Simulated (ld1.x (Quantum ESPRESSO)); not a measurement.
# Pseudopotential generation for manganese: PAW, LDA (PZ)

Task: generate the file, and judge it by its errors in other configurations, its logarithmic derivatives, its ghosts and its cutoff.

The numbers are computed with ld1.x (Quantum ESPRESSO) 7.5 (LDA (PZ), scalar-relativistic, spin-unpolarised reference atom).

## (1) The atom and the settings

The settings as typed:

| Item | Value |
| --- | --- |
| element | manganese (Mn, Z = 25) |
| type | PAW |
| frozen core | [Ar] |
| valence charge | 7 |
| reference configuration | 3d5 4s0.5 4p0 (charge +1.5) |
| partial waves | 4s (bound): rcut 1.65, rcutus 2.25 bohr; 4s channel at -0.85 Ry: rcut 1.65, rcutus 2.25 bohr; 4p (bound, empty): rcut 1.90, rcutus 2.40 bohr; 4p channel at 0.8 Ry: rcut 1.90, rcutus 2.40 bohr; 3d (bound): rcut 0.90, rcutus 1.00 bohr; 3d channel at -1 Ry: rcut 0.90, rcutus 1.00 bohr |
| local potential | all-electron potential smoothed inside 1.05 bohr (lloc = -2) |
| core correction | a·sin(br)/r model core inside 0.65 bohr |
| augmentation charge | BESSEL, radius 0.70 bohr |

An earlier all-electron run gives the scale for the radii.

All-electron outer shells of the reference configuration (LDA (PZ), scalar-relativistic, ld1.x):

```tsv
shell	level (eV)	outermost node (bohr)	outermost maximum (bohr)
3s	-98.37	0.34	0.74
3p	-67.46	0.31	0.75
3d	-19.79	–	0.75
4s	-15.88	1.05	2.30
4p	-10.67	1.14	2.77
```

## (2) Generation

Mn.in reads:

```
 &input
   title='Mn', zed=25., rel=1, dft='PZ', iswitch=3,
   config='[Ar] 3d5 4s0.5 4p0',
   nld=3, rlderiv=2.60, eminld=-3.0, emaxld=5.0, deld=0.02
 /
 &inputp
   pseudotype=3, lpaw=.true., tm=.true., lloc=-2, rcloc=1.05,
   nlcc=.true., rcore=0.65,
   which_augfun='BESSEL', rmatch_augfun=0.70,
   file_pseudopw='Mn.UPF', file_wfcaegen='ae.wfc', file_wfcncgen='nc.wfc', file_beta='beta', file_chi='chi', file_wfcusgen='us.wfc'
 /
6
4S  1  0   0.50   0.00  1.65  2.25  0.0
4S  1  0   0.00  -0.85  1.65  2.25  0.0
4P  2  1   0.00   0.00  1.90  2.40  0.0
4P  2  1   0.00   0.80  1.90  2.40  0.0
3D  3  2   5.00   0.00  0.90  1.00  0.0
3D  3  2   0.00  -1.00  0.90  1.00  0.0
 &test
   configts(1)='3d5 4s0.5 4p0'
 /
```

Run with:

```
ld1.x < Mn.in > Mn.out
```

The output, Mn.out (without the banner and most projector matrices):

```text
     Program LD1 v.7.5
     --------------------------- All-electron run ----------------------------

     Mn
     scalar relativistic calculation

     atomic number is 25.00
     dft =PZ   lsd =0 sic =0 latt =0  beta=0.20 tr2=1.0E-14
     Exchange-correlation= PZ
                           (   1   1   0   0   0   0   0)
     mesh =1187 r(mesh) = 100.09544 a.u. xmin = -7.00 dx = 0.01250
     1 Ry =  13.60569312 eV, c = 137.03599908

     n l     nl                  e(Ry)          e(Ha)          e(eV)
     1 0     1S 1( 2.00)      -472.4295      -236.2148     -6427.7312
     2 0     2S 1( 2.00)       -55.4922       -27.7461      -755.0099
     2 1     2P 1( 6.00)       -47.2303       -23.6151      -642.6010
     3 0     3S 1( 2.00)        -7.2301        -3.6151       -98.3710
     3 1     3P 1( 6.00)        -4.9584        -2.4792       -67.4631
     3 2     3D 1( 5.00)        -1.4548        -0.7274       -19.7938
     4 0     4S 1( 0.50)        -1.1668        -0.5834       -15.8752
     4 1     4P 1( 0.00)        -0.7840        -0.3920       -10.6664

     final scf error:  1.4E-16 reached in  25 iterations

     Etot =   -2311.124931 Ry,   -1155.562465 Ha,  -31444.456574 eV

     Ekin =    2335.553943 Ry,    1167.776971 Ha,   31776.830220 eV
     Encl =   -5499.660327 Ry,   -2749.830164 Ha,  -74826.690696 eV
     Eh   =     951.838420 Ry,     475.919210 Ha,   12950.421447 eV
     Exc  =     -98.856966 Ry,     -49.428483 Ha,   -1345.017545 eV

     normalization and overlap integrals

     s(1S/1S) =  1.000000  <r> =   0.0610  <r2> =    0.0050  r(max) =   0.0400
     s(2S/2S) =  1.000000  <r> =   0.2801  <r2> =    0.0927  r(max) =   0.2331
     s(2P/2P) =  1.000000  <r> =   0.2474  <r2> =    0.0753  r(max) =   0.1885
     s(3S/3S) =  1.000000  <r> =   0.8537  <r2> =    0.8421  r(max) =   0.7361
     s(3P/3P) =  1.000000  <r> =   0.9055  <r2> =    0.9679  r(max) =   0.7547
     s(3D/3D) =  1.000000  <r> =   1.1681  <r2> =    1.7826  r(max) =   0.7547
     s(4S/4S) =  1.000000  <r> =   2.6696  <r2> =    8.0996  r(max) =   2.2959
     s(4P/4P) =  1.000000  <r> =   3.2348  <r2> =   11.9499  r(max) =   2.7694

     ------------------------ End of All-electron run ------------------------

     --------------------- Generating PAW atomic setup --------------------

      Generating local potential from pseudized AE potential:
      Matching radius rcloc =   1.0500
      Enforcing V''(0)=0 (lloc=-2)

      Local pseudo, rcloc= 1.058 Estimated cut-off energy=    28.07 Ry

      Computing core charge for nlcc:

       r > 0.66 : true rho core
       r < 0.66 : rho core = a sin(br)/r    a=  16.51  b=   2.78

      Integrated core pseudo-charge :   9.08
      Wfc-us  4S rcutus= 2.239  Estimated cut-off energy=     8.76 Ry
      Wfc-us  4S rcutus= 2.239  Estimated cut-off energy=     9.20 Ry
      Wfc-us  4P rcutus= 2.414  Estimated cut-off energy=    12.46 Ry
      Wfc-us  4P rcutus= 2.414  Estimated cut-off energy=    15.32 Ry
      Wfc-us  3D rcutus= 1.006  Estimated cut-off energy=   111.42 Ry
      Wfc-us  3D rcutus= 1.006  Estimated cut-off energy=   112.86 Ry

     Required augmentation: BESSEL   radius:    0.700000
     Suggested rho cutoff for augmentation: 202.50 Ry

     Estimated PAW energy = -118.172158 Ryd

     The PAW screened D coefficients
     0.95468     0.85130     0.00000     0.00000     0.00000     0.00000
     0.85130     0.75924     0.00000     0.00000     0.00000     0.00000
     0.00000     0.00000     0.32322     0.44374     0.00000     0.00000
     0.00000     0.00000     0.44374     0.61291     0.00000     0.00000
     0.00000     0.00000     0.00000     0.00000    -2.79434    -2.01408
     0.00000     0.00000     0.00000     0.00000    -2.01408    -1.45094

     The PAW descreened D coefficients (US)
    -0.11291    -0.11922     0.00000     0.00000     0.00000     0.00000
    -0.11922    -0.12182     0.00000     0.00000     0.00000     0.00000
     0.00000     0.00000     0.04431    -0.08368     0.00000     0.00000
     0.00000     0.00000    -0.08368    -0.25307     0.00000     0.00000
     0.00000     0.00000     0.00000     0.00000    -1.01354    -0.69261
     0.00000     0.00000     0.00000     0.00000    -0.69261    -0.47076

     ------------------- End of pseudopotential generation -------------------

     [... the all-electron block is printed once more ...]


     Computing logarithmic derivative in   2.58543
     Computing logarithmic derivative in   2.58543
     Computing the partial wave expansion
     R is outside the sphere for l=    0 j= 0.00
     R is outside the sphere for l=    0 j= 0.00
     R is outside the sphere for l=    1 j= 0.00
     R is outside the sphere for l=    1 j= 0.00
     R is outside the sphere for l=    2 j= 0.00
     R is outside the sphere for l=    2 j= 0.00

     ---------------------- Testing the pseudopotential ----------------------

     Mn
     scalar relativistic calculation

     atomic number is 25.00   valence charge is  7.00
     dft = SLA  PZ   NOGX NOGC   lsd =0 sic =0 latt =0  beta=0.20 tr2=1.0E-14
     mesh =1187 r(mesh) = 100.09544 xmin = -7.00 dx = 0.01250

     n l     nl             e AE (Ry)        e PS (Ry)    De AE-PS (Ry)
     3 2     3D   1( 5.00)       -1.45482       -1.45482        0.00000
     1 0     4S   1( 0.50)       -1.16680       -1.16681        0.00000
     2 1     4P   1( 0.00)       -0.78397       -0.78397        0.00000

     eps = 2.0E-16  iter =  4

     Etot =   -2311.124931 Ry,   -1155.562465 Ha,  -31444.456574 eV
     Etotps =  -118.172143 Ry,     -59.086072 Ha,   -1607.813918 eV

     Ekin =      65.422968 Ry,      32.711484 Ha,     890.124821 eV
     Encl =    -106.896066 Ry,     -53.448033 Ha,   -1454.395064 eV
     Ehrt =      22.157909 Ry,      11.078954 Ha,     301.473704 eV
     Ecxc =     -98.856954 Ry,     -49.428477 Ha,   -1345.017380 eV
     (Ecc =     -15.086055 Ry,      -7.543027 Ha,    -205.256230 eV)

     ---------------------- End of pseudopotential test ----------------------
```

It took 2.1 s on 1 thread, shared host. (Generation and the later configuration tests together.)

All-electron and pseudo partial waves u(r) = r·R(r), from the program's wave files:

```
r (bohr)   3d AE   3d PS    4s AE   4s PS
   0.120  0.0899  0.0159   0.1187  0.0292
   0.240  0.3374  0.1126   0.1629  0.0593
   0.360  0.5863  0.3113  -0.0499  0.0912
   0.480  0.7639  0.5588  -0.2408  0.1255
   0.600  0.8630  0.7676  -0.3223  0.1627
   0.720  0.8995  0.8785  -0.3034  0.2031
   0.840  0.8937  0.8945  -0.2180  0.2466
   0.960  0.8620  0.8622  -0.0980  0.2929
   1.080  0.8160  0.8160   0.0338  0.3413
   1.200  0.7630  0.7630   0.1633  0.3910
   1.320  0.7073  0.7073   0.2820  0.4408
   1.440  0.6518  0.6518   0.3859  0.4894
   1.560  0.5979  0.5979   0.4733  0.5355
   1.680  0.5466  0.5466   0.5440  0.5777
   1.800  0.4984  0.4984   0.5989  0.6146
   1.920  0.4533  0.4533   0.6392  0.6450
   2.040  0.4115  0.4115   0.6665  0.6679
   2.160  0.3730  0.3730   0.6825  0.6826
   2.280  0.3375  0.3375   0.6886  0.6886
   2.400  0.3050  0.3050   0.6865  0.6865
   2.520  0.2752  0.2752   0.6774  0.6774
   2.640  0.2480  0.2480   0.6627  0.6627
   2.760  0.2233  0.2233   0.6434  0.6434
   2.880  0.2007  0.2007   0.6206  0.6206
   3.000  0.1803  0.1803   0.5952  0.5952
   3.120  0.1618  0.1618   0.5679  0.5679
```

(Continued in part 2 of 2.)
